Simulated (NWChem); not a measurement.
# C3H8O (methoxyethane): B3LYP/6-311+G(d,p)

What is the electronic atomisation energy of C3H8O (methoxyethane) at B3LYP/6-311+G**? 

Program for the calculation: NWChem 7.3.0.

**1. The structure to begin with**

C3H8O: 12 atoms, total charge 0, spin state singlet. As SMILES, `CCOC`. The coordinates come from a PBE0-D4/def2-TZVP relaxation.

Bond lengths: C1–C2 1.507 Å, C2–O3 1.405 Å, O3–C4 1.399 Å, C1–H5 1.092 Å, C1–H6 1.092 Å, C1–H7 1.092 Å, C2–H8 1.102 Å, C2–H9 1.102 Å, C4–H10 1.090 Å, C4–H11 1.100 Å, C4–H12 1.100 Å. Some angles: C1–C2–O3 108.9°, C2–O3–C4 112.4°, C1–C2–H8 110.6°, C1–C2–H9 110.6°, O3–C2–H8 109.9°, O3–C2–H9 109.9°, C2–C1–H5 110.6°, C2–C1–H6 110.6°, C2–C1–H7 110.4°, O3–C4–H10 107.7°.

**2. A single-point energy at B3LYP/6-311+G(d,p) (run 1)**

File c3h8o.nw:

```
start c3h8o
title "C3H8O B3LYP"
memory stack 880 mb heap 220 mb global 1100 mb

geometry noautosym nocenter noautoz
  C       -1.552400       0.504300       0.733800
  C       -0.424200      -0.307900       0.152000
  O        0.626400       0.556900      -0.197600
  C        1.717300      -0.124000      -0.747300
  H       -1.913800       1.234400       0.007100
  H       -1.218500       1.042600       1.623000
  H       -2.383900      -0.145800       1.014400
  H       -0.764400      -0.862800      -0.737000
  H       -0.068400      -1.054400       0.880100
  H        2.482200       0.614500      -0.988900
  H        2.138100      -0.852700      -0.039400
  H        1.438600      -0.660100      -1.666100
end

basis "ao basis" spherical bse
  C library 6-311+G**
  O library 6-311+G**
  H library 6-311+G**
end

dft
  xc b3lyp
  mult 1
  grid lebedev 50 8
  convergence energy 1e-08
  maxiter 100
  mulliken
  print low
end

task dft energy
```

Launch:

```
$ nwchem c3h8o.nw > c3h8o.out
```

What it wrote:

```text
Northwest Computational Chemistry Package (NWChem) 7.3.0
             --------------------------------------------------------

           Job information
           ---------------

    nwchem branch   = 7.3.0
    use scalapack   = T
    input           = c3h8o.nw
    prefix          = c3h8o.
    data base       = ./c3h8o.db
    status          = startup
    nproc           =        1

           Memory information
           ------------------

    heap     =     28835834 doubles =      220.0 Mbytes
    stack    =    115343359 doubles =      880.0 Mbytes
    global   =    144179200 doubles =     1100.0 Mbytes (distinct from heap & stack)
    total    =    288358393 doubles =     2200.0 Mbytes
    verify   = yes
    hardfail = no

           Directory information
           ---------------------

  0 permanent = .
  0 scratch   = .

                                NWChem Input Module
                                -------------------

                                    C3H8O B3LYP
                                    -----------

[... 25 lines left out ...]
            Nuclear Dipole moment (a.u.)
[... 94 lines left out ...]
   convergence    iter        energy       DeltaE   RMS-Dens  Diis-err    time
[... 11 lines left out ...]
         Total DFT energy =     -194.406518040270
      One electron energy =     -528.242837453759
           Coulomb energy =      227.532344105053
    Exchange-Corr. energy =      -27.915769402514
 Nuclear repulsion energy =      134.219744710949
[... 1 line left out ...]
 Numeric. integr. density =       33.999736885636

     Total iterative time =     29.9s

     ---------------------------------------------
      Total Density - Mulliken Population Analysis
     ---------------------------------------------

    Atom       Charge   Shell Charges
 -----------   ------   -------------------------------------------------------
    1 C    6     6.47   1.10  0.89  0.66  0.75  1.52  0.46  0.90  0.13  0.01  0.04
    2 C    6     6.13   1.10  0.89  0.63  0.76  1.49  0.41  0.72  0.05 -0.02  0.10
    3 O    8     8.22   1.08  0.91  0.98  1.00  2.06  0.83  1.42 -0.03 -0.05  0.01
[... 8 lines of this table left out ...]
   12 H    1     0.88   0.28  0.48  0.10  0.02

     -------------------------------------------
      Total Density - Lowdin Population Analysis
     -------------------------------------------

    Atom       Charge   Shell Charges
 -----------   ------   -------------------------------------------------------
    1 C    6     6.11   1.05  0.92  0.63  0.48  1.45  0.29  0.99  0.07  0.15  0.10
    2 C    6     6.05   1.05  0.92  0.61  0.49  1.42  0.26  0.86  0.07  0.14  0.22
    3 O    8     8.27   1.03  0.95  0.98  0.83  2.02  0.52  1.45  0.12  0.34  0.02
[... 8 lines of this table left out ...]
   12 H    1     0.95   0.28  0.44  0.17  0.07

 Task  times  cpu:       31.0s     wall:       31.0s
 Total times  cpu:       31.0s     wall:       31.0s
```

Run time: 32 s. Hardware: 1 thread of Intel Xeon Platinum 8488C (Sapphire Rapids), shared host; peak memory 0.11 GiB.

**3. The C atom (run 2)**

File c.nw:

```
start c
memory stack 880 mb heap 220 mb global 1100 mb
charge 0

geometry units angstroms noautosym nocenter noautoz
  C     0.000000    0.000000    0.000000
end

basis "ao basis" spherical bse
  C library 6-311+G**
end

dft
  xc b3lyp
  mult 3
  grid lebedev 50 8
  convergence energy 1e-08
  iterations 100
  mulliken
  noprint "final vectors analysis"
end

task dft energy
```

Run the same way, it converges to -37.85727 Eh (log not shown).

**4. The H atom, same level (run 3)**

File h.nw:

```
start h
title "H B3LYP"
memory stack 880 mb heap 220 mb global 1100 mb
geometry units angstroms noautosym nocenter noautoz
H     0.000000    0.000000    0.000000
end
basis "ao basis" spherical bse
* library 6-311+G**
end
dft
xc b3lyp
mult 2
grid lebedev 50 8
convergence energy 1e-08
maxiter 100
mulliken
noprint "final vectors analysis"
end
task dft energy
```

Run the same way, it converges to -0.50216 Eh (log not shown).

**5. The O atom at the same level (run 4)**

File struct.xyz:

```xyz
1
O B3LYP
O      0.000000     0.000000     0.000000
```

File struct.nw:

```
start struct
title "O B3LYP"
memory total 2200 mb

geometry noautosym nocenter noautoz
  load format xyz struct.xyz
end

basis spherical bse
  * library 6-311+G**
end

dft
  xc b3lyp
  mult 3
  grid lebedev 50 8
  convergence energy 1e-08
  iterations 100
  mulliken
  noprint "final vectors analysis"
end

task dft
```

Run the same way, it converges to -75.08988 Eh (log not shown).

**6. All runs side by side**

```
run             level  partner  energy (Eh)  wall time
  1   B3LYP/6-311+G**     base  -194.406518       32 s
  2  UB3LYP/6-311+G**    atoms   -37.857267     0.85 s
  3  UB3LYP/6-311+G**    atoms    -0.502156     0.65 s
  4  UB3LYP/6-311+G**    atoms   -75.089878     0.77 s
```

**7. Results**

Level: B3LYP/6-311+G**.

```
                     quantity         value
         O atom: total energy  -75.08988 Eh
                 O atom: ⟨S²⟩         2.003
electronic atomisation energy     47.010 eV
```

What this shows: Taking the molecule apart into free atoms costs 47.01 eV (4536 kJ/mol), before zero-point energy and without spin-orbit coupling. All runs together took 34 s, the longest 32 s.
